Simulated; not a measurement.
# BaY2Si2: what a guessed cell relaxes into

Aim: relax a trial structure of BaY2Si2 and see where it ends.

Method: DFT PBE, scalar-relativistic, plane waves, PAW.

## (1) Starting point

It takes space group P6/mmm (No. 191, hexagonal). Conventional cell: a = 3.757 Å, b = 3.757 Å, c = 9.103 Å, α = 90.00°, β = 90.00°, γ = 120.00°. Ba (site symmetry 6/mmm) has 2 Y at 3.07 Å in its first shell of neighbours. Around Y (site symmetry 6mm) lie 6 Si at 2.63 Å and 1 Y at 2.96 Å. Around Si (site symmetry -6m2) lie 3 Si at 2.17 Å and 6 Y at 2.63 Å.

As a file:

```
Ba Y Si
1.0
     3.75671    0.00000    0.00000
    -1.87835    3.25341    0.00000
     0.00000    0.00000    9.10280
Ba Y Si
1 2 2
Direct
  0.00000 0.00000 0.00000
  0.00000 0.00000 0.33724
  0.00000 0.00000 0.66276
  0.33333 0.66667 0.50000
  0.66667 0.33333 0.50000
```

The cell is invented: random cell by space group and Wyckoff sites (P6/mmm, No. 191). Lengths come from tabulated atomic sizes and are only a guess.

## (2) Probe: one point on a coarse mesh

input.yaml

```yaml
crystal:
  lattice:
    - [3.75670954, 0.0, 0.0]
    - [-1.87835477, 3.2534059, 0.0]
    - [0.0, 0.0, 9.10279669]
  atoms:
    - { symbol: Ba, position: [0.0, 0.0, 0.0] }
    - { symbol: "Y", position: [0.0, 0.0, 0.33724492] }
    - { symbol: "Y", position: [0.0, 0.0, 0.66275508] }
    - { symbol: Si, position: [0.33333333, 0.66666667, 0.5] }
    - { symbol: Si, position: [0.66666667, 0.33333333, 0.5] }
basis:
  ecutwfc: 420
kpoints:
  mp_grid: { grid: [6, 6, 2] }
hamiltonian:
  xc: pbe
scf:
  occupations: { method: gaussian, width: 0.1 }
  lower_state_search: "off"
output:
  forces: true
  stress: true
  eigenvalues: true
```

Started as:

```sh
$ dft run input.yaml --threads 1 --pin off --max-ram 2560MiB --backend cpu --events-out ev --progress --plain --runs-dir out
```

Output, cut to the lines that bear on the results:

```text
Warning: RAYON_NUM_THREADS=1 ignored (pool sized by the plan → 1); use --threads N
[...]
Pseudopotentials: kind: paw
Pseudopotential: Ba, paw, valence charge 10, recommended cutoff 420 eV (normal), Ba.paw
Pseudopotential: Y, paw, valence charge 11, recommended cutoff 420 eV (normal), Y.paw
Pseudopotential: Si, paw, valence charge 4, recommended cutoff 420 eV (normal), Si.paw
Functional definition: PBE
[...]
Crystal: 5 atoms, lattice volume = 111.255 Å³
Basis set: ecut = 420 eV, 2203 PW (Γ), exchange–correlation on 54×54×128 points (8 copies of the dense FFT grid, shifted against one another)
Bands: 25, of which v1, the nominal top of the filled ones, is band 20 counted from 1 (19 counted from 0)
Symmetry: 24 space group operations
[...]
SCF converged after 6 iterations
Free energy (F): -14915.954820 eV
[...]
E sigma→0 (E₀):  -14915.943103 eV
Entropy (-TS):   -0.023434 eV (-4.687 meV/atom)
Fermi energy:    11.814958 eV
[...]
--- Forces (eV/Å), atoms counted from 1 ---
  atom   1  Ba     0.00000000     0.00000000     0.00000000
  atom   2  Y      0.00000000    -0.00000000    -5.95100287
  atom   3  Y     -0.00000000     0.00000000     5.95100287
  atom   4  Si    -0.00000000    -0.00000000     0.00000000
  atom   5  Si    -0.00000000     0.00000000    -0.00000000
[...]
--- Stress (GPa, compression-positive) ---
       29.797589       0.000000      -0.000000
        0.000000      29.797589       0.000000
       -0.000000       0.000000      35.111188
  P = ⅓ Tr σ = 31.5688 GPa (315.688 kbar)
--- Band table (eV; the first three rows and the last of 14) ---
[... band rows left out ...]
[...]
```

It took 4.4 s on 1 thread of Intel Xeon Platinum 8259CL at 2.50GHz (Skylake/Cascade Lake), shared host; peak memory 0.41 GiB.

From the probe: pressure 31.6 GPa, largest force 5.95 eV/Å, gap on this mesh none (metal). A guess like this is first relaxed loosely on the coarse mesh.

[end of part 1 of 3]
